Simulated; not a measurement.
# Be2TeO (ordered alloy on wurtzite lattice): maximally localised Wannier functions, part 2 of 3

Aim: build maximally localised Wannier functions for Be2TeO (ordered alloy on wurtzite lattice) from several sets of trial orbitals, and check spreads and centres, and how well the models interpolate the bands. Plan: PBE, anion s p, 6×6×4; PBE, anion s p, 6×6×2; PBE, anion s p, 12×12×4; PBE, anion p, 6×6×4; PBE, cation s and anion p, disentangled, 6×6×4; r2SCAN, anion s p, 6×6×4; r2SCAN, cation s and anion p, disentangled, 6×6×4; r2SCAN, anion p, 6×6×4 (level, trial orbitals, Wannier mesh).

Plane waves, PAW; no spin-orbit coupling unless a run is so named. The steps go on from the part before.

## (5) PBE, anion p, 6×6×4

The input, input.yaml:

```yaml
crystal:
  lattice:
    - [3.4908807376, 0.0, 0.0]
    - [-1.7454403688, 3.0231914004, 0.0]
    - [0.0, 0.0, 5.5069900077]
  atoms:
    - { symbol: O, position: [0.6666666667, 0.3333333333, -0.0073752455] }
    - { symbol: Te, position: [0.3333333333, 0.6666666667, 0.4975362877] }
    - { symbol: Be, position: [0.6666666667, 0.3333333333, 0.7066496399] }
    - { symbol: Be, position: [0.3333333333, 0.6666666667, 0.0531893179] }
kpoints:
  mp_grid: { grid: [6, 6, 4] }
  band_path:
    path:
      - [[0.0, 0.0, 0.0], [0.5, 5.440010607464e-18, -8.735869912638e-19], [0.3333333333333, 0.3333333333333, -1.185752952577e-18], [0.0, 0.0, 0.0], [-1.183411928924e-35, -6.593125219072e-36, 0.5], [0.5, 5.346673882346e-18, 0.5], [0.3333333333333, 0.3333333333333, 0.5], [-1.183411928924e-35, -6.593125219072e-36, 0.5]]
      - [[0.5, 5.346673882346e-18, 0.5], [0.5, 5.440010607464e-18, -8.735869912638e-19]]
      - [[0.3333333333333, 0.3333333333333, 0.5], [0.3333333333333, 0.3333333333333, -1.185752952577e-18]]
    npoints: 10
hamiltonian:
  xc: pbe
scf:
  occupations: { method: fermi_dirac, width: 0.02 }
  n_extra_bands: 6
output:
  forces: false
  stress: false
  eigenvalues: true
  wannier:
    kmesh: [6, 6, 4]
    projections: [{ species: O, l: p, shell: 2 }, { species: Te, l: p, shell: 5 }]
    minimise: true
    write_hr: true
    conv_tol: 1.0e-08
    max_iter: 3000
```

The run is started by

```
dft run input.yaml --threads 4 --pin off --max-ram 3686MiB --backend cpu --events-out ev --progress --plain --runs-dir out
```

The log of the run:

```text
Warning: RAYON_NUM_THREADS=4 ignored (pool sized by the plan → 4); use --threads N
scf.n_extra_bands = 6 over 13 filled bands (N_el = 26.0): the run solves 19 bands
Engine: dft, aarch64-unknown-linux-gnu
Pseudopotentials: kind: paw
Pseudopotential: O, paw, valence charge 6, recommended cutoff 420 eV (normal), O.paw
Pseudopotential: Te, paw, valence charge 16, recommended cutoff 420 eV (normal), Te.paw
Pseudopotential: Be, paw, valence charge 2, recommended cutoff 420 eV (normal), Be.paw
Functional definition: PBE
  parameter kappa = 0.804
  parameter beta = 0.06672455060314922
  exchange = pbe_x(kappa = kappa, mu = beta*pi^2/3)
  correlation = pbe_c(beta = beta)
Crystal: 4 atoms, lattice volume = 58.119 Å³
Basis set: ecut = 420 eV, 1117 PW (Γ)
Bands: 19, of which v1, the nominal top of the filled ones, is band 13 counted from 1 (12 counted from 0)
Symmetry: 6 space group operations
Space group: P3m1 (ITA 156), of the structure as read, at distance tolerance 3.9e-5 Å
k-points: 24 of 144 (time reversal used)
Non-local potential: O, projectors of the file, l = 0: 2, l = 1: 2, l = 2: 1
Non-local potential: Te, projectors of the file, l = 0: 2, l = 1: 2, l = 2: 2, l = 3: 2
Non-local potential: Be, projectors of the file, l = 0: 2, l = 1: 2, l = 2: 1
PAW form: soft (Blöchl's): semilocal exchange-correlation on the pseudo side does not see the compensation charge
PAW one-centre angular grid: O, 110 points (default); XC on 64 Gauss nodes
PAW one-centre angular grid: Te, 590 points (default); XC on 64 Gauss nodes
PAW one-centre angular grid: Be, 110 points (default); XC on 64 Gauss nodes
Initial density: superposition of atomic densities (neutral atoms: chi_scale 0, normalization atom), corrected by the library's trained network
Initial wavefunctions: pseudopotential atomic-orbital guess
Functional: x = pbe(κ = 0.804, μ = 0.2195149727645171), c = pbe(β = 0.06672455060314922)
SCF iter   1: F=—  HF=-7733.594090 eV  |F-HF|=—  |Δ(HF+E_count)|=         —  Δρ=2.61e-3  dr2=5.28e-3  ethr=1.77e-3  ⟨swp⟩=6.1  Hψ=2649  notcnv=0
preconditioner: auto → Resta (q_TF=auto, 2.386 Å⁻¹)  ε∞=4.1  [insulator: Δε(μ)=0.218 eV  Ē_g=10.384 eV  σ=0.020 eV  W_gap=0.71  n_scr=22 (ndim 8)  ℏωp=18.2 eV  f_vac=0.000  D(μ)=0.54/eV (n_scr^D=2)  ε∞_Penn≈4.1]
SCF iter   2: F=—  HF=-7733.593516 eV  |F-HF|=—  |Δ(HF+E_count)|=   5.73e-4  Δρ=1.22e-3  dr2=1.21e-3  ethr=2.03e-5  ⟨swp⟩=3.0  Hψ=1075  notcnv=0  defer=29
SCF iter   3: F=—  HF=-7733.593674 eV  |F-HF|=—  |Δ(HF+E_count)|=   1.58e-4  Δρ=4.79e-4  dr2=1.48e-4  ethr=4.64e-6  ⟨swp⟩=2.5  Hψ=767  notcnv=0  defer=29
SCF iter   4: F=—  HF=-7733.593713 eV  |F-HF|=—  |Δ(HF+E_count)|=   3.88e-5  Δρ=1.78e-4  dr2=2.32e-5  ethr=5.70e-7  ⟨swp⟩=2.1  Hψ=585  notcnv=0  defer=29
SCF iter   5: F=—  HF=-7733.593726 eV  |F-HF|=—  |Δ(HF+E_count)|=   1.30e-5  Δρ=3.51e-5  dr2=7.50e-7  ethr=8.91e-8  ⟨swp⟩=2.2  Hψ=711  notcnv=0  defer=29
SCF iter   6: F=-7733.593727 eV  HF=-7733.593727 eV  |F-HF|=2.53e-8  |Δ(HF+E_count)|=   7.72e-7  Δρ=1.27e-5  dr2=9.66e-8  ethr=3.85e-10  ⟨swp⟩=7.0  Hψ=1742  notcnv=0
SCF 1 converged in 6 iterations: F = -7733.593727 eV  dr2 = 9.66e-8
NSCF: frozen V_eff on 93 k-points
NSCF: frozen V_eff on 26 k-points
the Wannier pass solved 26 of the 144 points of its mesh, and has the states at the others by symmetry: states obtained by the crystal's operations at points that were solved too leave a residual of 1.70e-13 eV (read by the count's bands and the next), within 5.56e-6 eV
NSCF: frozen V_eff on 26 k-points
the Wannier pass solved 26 of the 144 points of its mesh, and has the states at the others by symmetry: states obtained by the crystal's operations at points that were solved too leave a residual of 2.08e-13 eV (read by the count's bands and the next), within 5.56e-6 eV
SCF converged after 6 iterations
Free energy (F): -7733.593727 eV
Harris-Foulkes:  -7733.593727 eV  (|F-HF|=2.53e-8)
Internal energy: -7733.593030 eV  (E = F + TS)
E sigma→0 (E₀):  -7733.593378 eV
Entropy (-TS):   -0.000697 eV (-0.174 meV/atom)
Fermi energy:    9.292293 eV
--- Per-component energies (eV) ---
  E_band       = -257.531481
  E_kinetic    = 394.226919
  E_local      = -1731.800105  (includes V_loc(G=0)·N_el)
  E_nonlocal   = -253.013287
  E_hartree    = 995.594572
  E_xc         = -236.977184
  E_vxc        = -239.193866  (∫ρ·V_xc dr)
  E_paw        = -4939.599637  (= ΣΔE_a)
  E_vpaw       = -418.949080  (= ΣTr[D̂ρ^β])
  E_aug_tail   = 0.002239  (compensation charges beyond the density's cutoff)
  E_ewald      = -1962.026547
  E_smearing   = -0.000697  (= −TS)
  E_closure    = 0.000000  (closes the sum)
  Σ components = -7733.593727   (vs F -7733.593727, Δ=0.00e0)
--- Band table (eV; the first three rows and the last of 24) ---
  k-point 0: bands = ["-28.0733", "-28.0512", "-28.0512", "-28.0163", "-28.0163", "-10.9056", "-4.6013", "1.3799", "4.1255", "4.1255", "5.8055", "8.2622", "9.4136", "9.4136", "13.4807", "13.4807", "14.6389", "15.4990", "15.5160"]
  k-point 1: bands = ["-28.0733", "-28.0512", "-28.0512", "-28.0163", "-28.0163", "-10.8992", "-4.6819", "1.8892", "4.1403", "4.1403", "4.7862", "9.3087", "9.3704", "9.3704", "13.6295", "13.6295", "13.7718", "14.9925", "14.9925"]
  k-point 2: bands = ["-28.0733", "-28.0513", "-28.0513", "-28.0163", "-28.0163", "-10.8927", "-4.7585", "2.9946", "3.3844", "4.1555", "4.1555", "9.3265", "9.3265", "10.5087", "12.4778", "14.0512", "14.0512", "14.2679", "14.2679"]
  k-point 23: bands = ["-28.0587", "-28.0567", "-28.0564", "-28.0045", "-28.0030", "-10.6166", "-2.3215", "1.9119", "2.4738", "2.5242", "3.9078", "4.3482", "6.5308", "11.9019", "11.9679", "12.0023", "14.6359", "15.5340", "16.8261"]
Wannier search: line search 1 of at most 3000: gauge-dependent spread (as the search counts it) 0.3346746 Å², largest recent change 8.5e-2 Å² and fall left 1.2e-4 Å² against conv_tol 1.0e-8 Å², 0 stops escaped
```

Run time: 3 s. Hardware: 4 threads of Arm Neoverse V2, shared host; peak memory 0.35 GiB.

wannier.win names the bands that the functions span: combinations of 8-14 (counted from 1; 13 are filled by count, though the bands overlap). Combinations are drawn from entangled bands, so such a model needn't follow any one band.

The head of wannier.spreads.toml:

```toml
omega_i_ang2 = 11.075276259600344
omega_d_ang2 = 0.008990973353017902
omega_od_ang2 = 0.319725034910585
omega_total_ang2 = 11.403992267863947
least_projectability = 0.6758454334149551
b_vectors_match_mmn = true
n_iter = 58
converged = true
rejected_fitted_steps = 2
```

The functions (centres in Å, on-site energies from the highest level of the last filled band):

```csv
n,x,y,z,spread (Å²),on-site (eV),nearest atoms,distance (Å)
1,1.818,1.050,-0.068,1.119,-6.080,O1,0.09
2,1.673,1.050,-0.068,1.119,-6.080,O1,0.09
3,1.745,0.924,-0.068,1.119,-6.080,O1,0.09
4,0.012,2.009,2.566,2.659,-4.973,Te2,0.17
5,-0.086,1.885,2.953,2.694,-3.899,Te2,0.26
6,0.069,2.155,2.953,2.694,-3.899,Te2,0.26
```

The largest hoppings ⟨m, 0|H|n, R⟩, one of each Hermitian pair (signs follow the phases of the functions):

| m | n | R | distance (Å) | t (eV) |
| --- | --- | --- | --- | --- |
| 5 | 5 | 1 0 0 | 3.49 | 1.043 |
| 6 | 6 | 0 1 0 | 3.49 | 1.041 |
| 6 | 5 | 1 1 0 | 3.18 | 0.595 |
| 4 | 3 | 0 1 0 | 3.27 | -0.584 |
| 1 | 4 | 1 0 0 | 3.27 | 0.584 |
| 6 | 6 | 1 1 0 | 3.49 | 0.576 |
| 5 | 5 | 1 1 0 | 3.49 | 0.571 |
| 2 | 4 | 0 0 0 | 3.26 | -0.557 |
| 5 | 6 | 1 1 0 | 3.80 | 0.485 |
| 4 | 1 | 0 0 1 | 3.53 | 0.434 |
| 4 | 3 | 0 0 1 | 3.53 | -0.434 |
| 2 | 4 | 1 0 -1 | 3.54 | -0.410 |
| 4 | 2 | 0 1 1 | 3.54 | -0.409 |
| 3 | 4 | 1 0 -1 | 3.54 | -0.402 |

Interpolated bands at the corners of the path, eV from the highest level of the last filled band:

```csv
point,e1,e2,e3,e4,e5,e6
Γ,-8.03,-5.29,-5.29,-3.61,0.00,0.00
M,-7.59,-6.50,-6.33,-5.97,-4.58,-1.99
K,-7.31,-6.53,-6.12,-6.09,-4.77,-4.61
Γ,-8.03,-5.29,-5.29,-3.61,0.00,0.00
A,-6.42,-6.03,-5.26,-5.26,-0.09,-0.09
L,-7.93,-7.42,-5.87,-5.51,-3.39,-2.32
H,-7.50,-6.93,-6.89,-5.51,-5.07,-2.88
A,-6.42,-6.03,-5.26,-5.26,-0.09,-0.09
L,-7.93,-7.42,-5.87,-5.51,-3.39,-2.32
M,-7.59,-6.50,-6.33,-5.97,-4.58,-1.99
H,-7.50,-6.93,-6.89,-5.51,-5.07,-2.88
K,-7.31,-6.53,-6.12,-6.09,-4.77,-4.61
```

Along the path each interpolated band stays within 0.02, 0.02, 0.01, 0.03, 0.09, 0.07 eV of the nearest computed level, from the lowest band up.

## (6) PBE, cation s and anion p, disentangled, 6×6×4

Changes to input.yaml since step 5:

```diff
@@ -22,3 +22,3 @@
   occupations: { method: fermi_dirac, width: 0.02 }
-  n_extra_bands: 6
+  n_extra_bands: 8
 output:
@@ -29,3 +29,6 @@
     kmesh: [6, 6, 4]
-    projections: [{ species: O, l: p, shell: 2 }, { species: Te, l: p, shell: 5 }]
+    projections:
+      - { species: Be, l: s, shell: 2 }
+      - { species: O, l: p, shell: 2 }
+      - { species: Te, l: p, shell: 5 }
     minimise: true
@@ -34 +37,2 @@
     max_iter: 3000
+    disentanglement: { window: [-0.59, 21.41], frozen_window: [2.41, 10.21] }
```

The run is started by

```
dft run input.yaml --threads 4 --pin off --max-ram 3686MiB --backend cpu --events-out ev --progress --plain --runs-dir out
```

The log of the run:

```text
Warning: RAYON_NUM_THREADS=4 ignored (pool sized by the plan → 4); use --threads N
scf.n_extra_bands = 8 over 13 filled bands (N_el = 26.0): the run solves 21 bands
[... 10 set-up lines as earlier in the session ...]
Crystal: 4 atoms, lattice volume = 58.119 Å³
Basis set: ecut = 420 eV, 1117 PW (Γ)
Bands: 21, of which v1, the nominal top of the filled ones, is band 13 counted from 1 (12 counted from 0)
[... 2 set-up lines as earlier in the session ...]
k-points: 24 of 144 (time reversal used)
[... 10 set-up lines as earlier in the session ...]
SCF iter   1: F=—  HF=-7733.594036 eV  |F-HF|=—  |Δ(HF+E_count)|=         —  Δρ=2.69e-3  dr2=5.48e-3  ethr=1.77e-3  ⟨swp⟩=6.0  Hψ=2830  notcnv=0
preconditioner: auto → Resta (q_TF=auto, 2.386 Å⁻¹)  ε∞=3.6  [insulator: Δε(μ)=0.218 eV  Ē_g=11.360 eV  σ=0.020 eV  W_gap=0.71  n_scr=22 (ndim 8)  ℏωp=18.2 eV  f_vac=0.000  D(μ)=0.54/eV (n_scr^D=2)  ε∞_Penn≈3.6]
SCF iter   2: F=—  HF=-7733.593498 eV  |F-HF|=—  |Δ(HF+E_count)|=   5.38e-4  Δρ=1.20e-3  dr2=1.12e-3  ethr=2.11e-5  ⟨swp⟩=3.0  Hψ=1154  notcnv=0  defer=44
SCF iter   3: F=—  HF=-7733.593658 eV  |F-HF|=—  |Δ(HF+E_count)|=   1.59e-4  Δρ=4.82e-4  dr2=1.43e-4  ethr=4.29e-6  ⟨swp⟩=2.5  Hψ=825  notcnv=0  defer=44
SCF iter   4: F=—  HF=-7733.593711 eV  |F-HF|=—  |Δ(HF+E_count)|=   5.34e-5  Δρ=1.73e-4  dr2=2.15e-5  ethr=5.49e-7  ⟨swp⟩=2.2  Hψ=615  notcnv=0  defer=44
SCF iter   5: F=—  HF=-7733.593726 eV  |F-HF|=—  |Δ(HF+E_count)|=   1.47e-5  Δρ=3.15e-5  dr2=7.02e-7  ethr=8.28e-8  ⟨swp⟩=2.4  Hψ=692  notcnv=0  defer=44
SCF iter   6: F=-7733.593727 eV  HF=-7733.593727 eV  |F-HF|=1.33e-8  |Δ(HF+E_count)|=   8.64e-7  Δρ=1.18e-5  dr2=8.34e-8  ethr=3.85e-10  ⟨swp⟩=7.2  Hψ=1840  notcnv=0
SCF 1 converged in 6 iterations: F = -7733.593727 eV  dr2 = 8.34e-8
NSCF: frozen V_eff on 93 k-points
NSCF: frozen V_eff on 26 k-points
the Wannier pass solved 26 of the 144 points of its mesh, and has the states at the others by symmetry: states obtained by the crystal's operations at points that were solved too leave a residual of 2.94e-13 eV (read by the count's bands and the next), within 5.56e-6 eV
NSCF: frozen V_eff on 26 k-points
the Wannier pass solved 26 of the 144 points of its mesh, and has the states at the others by symmetry: states obtained by the crystal's operations at points that were solved too leave a residual of 3.53e-13 eV (read by the count's bands and the next), within 5.56e-6 eV
NSCF: frozen V_eff on 26 k-points
the Wannier pass solved 26 of the 144 points of its mesh, and has the states at the others by symmetry: states obtained by the crystal's operations at points that were solved too leave a residual of 2.95e-13 eV (read by the count's bands and the next), within 5.56e-6 eV
SCF converged after 6 iterations
Free energy (F): -7733.593727 eV
Harris-Foulkes:  -7733.593727 eV  (|F-HF|=1.33e-8)
Internal energy: -7733.593029 eV  (E = F + TS)
E sigma→0 (E₀):  -7733.593378 eV
Entropy (-TS):   -0.000697 eV (-0.174 meV/atom)
Fermi energy:    9.292284 eV
--- Per-component energies (eV) ---
  E_band       = -257.532979
  E_kinetic    = 394.227021
  E_local      = -1731.801855  (includes V_loc(G=0)·N_el)
  E_nonlocal   = -253.013194
  E_hartree    = 995.596304
  E_xc         = -236.977214
  E_vxc        = -239.193896  (∫ρ·V_xc dr)
  E_paw        = -4939.599784  (= ΣΔE_a)
  E_vpaw       = -418.949414  (= ΣTr[D̂ρ^β])
  E_aug_tail   = 0.002239  (compensation charges beyond the density's cutoff)
  E_ewald      = -1962.026547
  E_smearing   = -0.000697  (= −TS)
  E_closure    = -0.000000  (closes the sum)
  Σ components = -7733.593727   (vs F -7733.593727, Δ=0.00e0)
--- Band table (eV; the first three rows and the last of 24) ---
  k-point 0: bands = ["-28.0734", "-28.0514", "-28.0514", "-28.0165", "-28.0165", "-10.9056", "-4.6013", "1.3799", "4.1255", "4.1255", "5.8055", "8.2622", "9.4136", "9.4136", "13.4807", "13.4807", "14.6389", "15.4990", "15.5160", "15.5160", "17.6504"]
  k-point 1: bands = ["-28.0734", "-28.0514", "-28.0514", "-28.0165", "-28.0165", "-10.8992", "-4.6819", "1.8892", "4.1403", "4.1403", "4.7861", "9.3087", "9.3704", "9.3704", "13.6295", "13.6295", "13.7718", "14.9925", "14.9925", "15.2553", "17.6380"]
  k-point 2: bands = ["-28.0734", "-28.0514", "-28.0514", "-28.0165", "-28.0165", "-10.8927", "-4.7586", "2.9946", "3.3844", "4.1555", "4.1555", "9.3265", "9.3265", "10.5087", "12.4778", "14.0512", "14.0512", "14.2679", "14.2679", "15.2831", "17.6566"]
  k-point 23: bands = ["-28.0588", "-28.0568", "-28.0565", "-28.0046", "-28.0032", "-10.6167", "-2.3215", "1.9119", "2.4738", "2.5242", "3.9078", "4.3482", "6.5308", "11.9019", "11.9679", "12.0023", "14.6359", "15.5340", "16.8262", "18.0959", "18.3332"]
Wannier search: line search 1 of at most 3000: gauge-dependent spread (as the search counts it) 1.7899517 Å², largest recent change 4.1e0 Å² and fall left 5.0e-2 Å² against conv_tol 1.0e-8 Å², 0 stops escaped
```

Wall time 6.5 s (4 threads of Arm Neoverse V2, shared host); peak memory 0.41 GiB.

The windows are typed on the program's own energy scale, on which the last band filled by count tops at 9.41 eV (the bands overlap, so it is not filled everywhere).

The head of wannier.spreads.toml:

```toml
omega_i_ang2 = 15.406176627557556
omega_d_ang2 = 0.14872533215902708
omega_od_ang2 = 1.3713744848277112
omega_total_ang2 = 16.926276444544296
least_projectability = 0.006510457870788604
b_vectors_match_mmn = true
n_iter = 22
converged = true
rejected_fitted_steps = 0
dis_converged = true
dis_n_iter = 1863
dis_n_moved = 0
dis_level_miss = 0.010379993829539575
```

The functions (centres in Å, on-site energies from the highest level of the last filled band):

| n | x | y | z | spread (Å²) | on-site (eV) | nearest atoms | distance (Å) |
| --- | --- | --- | --- | --- | --- | --- | --- |
| 1 | 1.746 | 0.052 | 3.604 | 2.671 | 0.799 | Be3 | 1.00 |
| 2 | 0.000 | 1.979 | -0.642 | 3.341 | 0.267 | Be4 | 0.94 |
| 3 | 1.837 | 1.068 | -0.031 | 1.024 | -5.599 | O1 | 0.11 |
| 4 | 1.653 | 1.068 | -0.031 | 1.024 | -5.599 | O1 | 0.11 |
| 5 | 1.745 | 0.918 | -0.046 | 1.006 | -5.709 | O1 | 0.09 |
| 6 | 0.000 | 1.746 | 2.229 | 2.603 | -2.618 | Te2 | 0.58 |
| 7 | 0.000 | 1.859 | 2.966 | 2.631 | -3.824 | Te2 | 0.27 |
| 8 | 0.000 | 1.985 | 2.532 | 2.626 | -2.505 | Te2 | 0.21 |

The largest hoppings ⟨m, 0|H|n, R⟩, one of each Hermitian pair (signs follow the phases of the functions):

```
m  n       R  distance (Å)  t (eV)
6  1   0 1 0          1.91  -2.915
8  1   0 1 0          1.53  -2.419
6  2   0 0 1          2.65  -1.573
6  8   0 0 0          0.39   1.495
8  2   0 0 1          2.33   1.234
7  7   1 0 0          3.49   1.115
3  2   1 0 0          1.98  -1.052
2  4   0 0 0          1.98   1.052
1  4   0 0 1          2.13  -1.006
1  3   0 0 1          2.13   1.005
2  5   0 1 0          2.05   0.902
2  1  0 1 -1          1.67  -0.887
2  5   0 0 0          2.13  -0.868
5  2   1 0 0          2.13  -0.868
```

Interpolated bands at the corners of the path, eV from the highest level of the last filled band:

| point | e1 | e2 | e3 | e4 | e5 | e6 | e7 | e8 |
| --- | --- | --- | --- | --- | --- | --- | --- | --- |
| Γ | -7.98 | -5.29 | -5.29 | -3.61 | -1.15 | 0.00 | 0.00 | 5.00 |
| M | -7.55 | -6.50 | -6.33 | -5.97 | -4.58 | -1.99 | 2.20 | 4.58 |
| K | -7.29 | -6.53 | -6.12 | -6.09 | -4.77 | -4.61 | 3.30 | 3.69 |
| Γ | -7.98 | -5.29 | -5.29 | -3.61 | -1.15 | 0.00 | 0.00 | 5.00 |
| A | -6.42 | -6.03 | -5.26 | -5.26 | -0.09 | -0.09 | 1.10 | 5.04 |
| L | -7.68 | -7.39 | -5.87 | -5.51 | -3.40 | -2.32 | 0.93 | 4.03 |
| H | -7.50 | -6.94 | -6.89 | -5.51 | -5.07 | -2.88 | 3.38 | 3.76 |
| A | -6.42 | -6.03 | -5.26 | -5.26 | -0.09 | -0.09 | 1.10 | 5.04 |
| L | -7.68 | -7.39 | -5.87 | -5.51 | -3.40 | -2.32 | 0.93 | 4.03 |
| M | -7.55 | -6.50 | -6.33 | -5.97 | -4.58 | -1.99 | 2.20 | 4.58 |
| H | -7.50 | -6.94 | -6.89 | -5.51 | -5.07 | -2.88 | 3.38 | 3.76 |
| K | -7.29 | -6.53 | -6.12 | -6.09 | -4.77 | -4.61 | 3.30 | 3.69 |

Along the path each interpolated band stays within 0.25, 0.03, 0.02, 0.04, 0.06, 0.08, 0.81, 1.17 eV of the nearest computed level, from the lowest band up; bands outside the frozen window needn't match, and between the mesh's points a coarse mesh lets the others stray too.

Misses of an eV or more mean that the model does not follow those bands.

The least projectability is 0.01: some state is hardly reached by the trial orbitals.

## (7) r2SCAN, anion s p, 6×6×4

Changes to input.yaml since step 6:

```diff
@@ -19,6 +19,6 @@
 hamiltonian:
-  xc: pbe
+  xc: r2scan
 scf:
   occupations: { method: fermi_dirac, width: 0.02 }
-  n_extra_bands: 8
+  n_extra_bands: 6
 output:
@@ -30,4 +30,5 @@
     projections:
-      - { species: Be, l: s, shell: 2 }
+      - { species: O, l: s, shell: 2 }
       - { species: O, l: p, shell: 2 }
+      - { species: Te, l: s, shell: 5 }
       - { species: Te, l: p, shell: 5 }
@@ -37,2 +38 @@
     max_iter: 3000
-    disentanglement: { window: [-0.59, 21.41], frozen_window: [2.41, 10.21] }
```

The run is started by

```
dft run input.yaml --threads 4 --pin off --max-ram 3686MiB --backend cpu --events-out ev --progress --plain --runs-dir out
```

The log of the run (excerpt; [...] marks lines left out):

```text
Warning: RAYON_NUM_THREADS=4 ignored (pool sized by the plan → 4); use --threads N
scf.n_extra_bands = 6 over 13 filled bands (N_el = 26.0): the run solves 19 bands
[...]
[... 1 set-up line as earlier in the session ...]
Pseudopotential: O, paw, valence charge 6, recommended cutoff 500 eV (meta_gga), O.paw
Pseudopotential: Te, paw, valence charge 16, recommended cutoff 500 eV (meta_gga), Te.paw
Pseudopotential: Be, paw, valence charge 2, recommended cutoff 500 eV (meta_gga), Be.paw
[...]
Entropy (-TS):   -0.001953 eV (-0.488 meV/atom)
Fermi energy:    9.347590 eV
[...]
--- Band table (eV; the first three rows and the last of 24) ---
  k-point 0: bands = ["-28.9380", "-28.9144", "-28.9144", "-28.8737", "-28.8737", "-12.2920", "-5.1943", "0.9662", "3.7084", "3.7084", "5.5151", "8.4795", "9.4120", "9.4120", "13.9368", "13.9368", "15.2124", "16.1524", "16.1524"]
[...]
Wannier search: line search 1 of at most 3000: gauge-dependent spread (as the search counts it) 3.9831971 Å², largest recent change 4.3e-1 Å² and fall left 5.3e-3 Å² against conv_tol 1.0e-8 Å², 0 stops escaped
```

Run time: 6.1 s. Hardware: 4 threads of Arm Neoverse V2, shared host; peak memory 0.47 GiB.

wannier.win names the bands that the functions span: 6-7, combinations of 8-14 (counted from 1; 13 are filled by count, though the bands overlap). Combinations are drawn from entangled bands, so such a model needn't follow any one band.

The head of wannier.spreads.toml:

```toml
omega_i_ang2 = 8.690687449514485
omega_d_ang2 = 0.0029008416016004265
omega_od_ang2 = 1.3596406645566859
omega_total_ang2 = 10.053228955672772
least_projectability = 0.8468793360753263
b_vectors_match_mmn = true
n_iter = 37
converged = true
rejected_fitted_steps = 1
```

The functions (centres in Å, on-site energies from the highest level of the last filled band):

| n | x | y | z | spread (Å²) | on-site (eV) | nearest atoms | distance (Å) |
| --- | --- | --- | --- | --- | --- | --- | --- |
| 1 | 2.072 | 1.196 | 0.044 | 0.772 | -10.165 | O1 | 0.39 |
| 2 | 1.745 | 1.008 | -0.428 | 0.680 | -10.628 | O1 | 0.39 |
| 3 | 1.419 | 1.196 | 0.044 | 0.772 | -10.165 | O1 | 0.39 |
| 4 | 1.745 | 0.631 | 0.044 | 0.772 | -10.165 | O1 | 0.39 |
| 5 | -0.623 | 1.656 | 3.099 | 1.768 | -6.413 | Te2 | 0.80 |
| 6 | 0.000 | 2.015 | 1.986 | 1.754 | -7.201 | Te2 | 0.75 |
| 7 | 0.623 | 1.656 | 3.099 | 1.768 | -6.413 | Te2 | 0.80 |
| 8 | 0.000 | 2.735 | 3.099 | 1.768 | -6.413 | Te2 | 0.80 |

Along the path each interpolated band stays within 0.00, 0.01, 0.01, 0.02, 0.01, 0.02, 0.09, 0.07 eV of the nearest computed level, from the lowest band up.

[end of part 2 of 3]
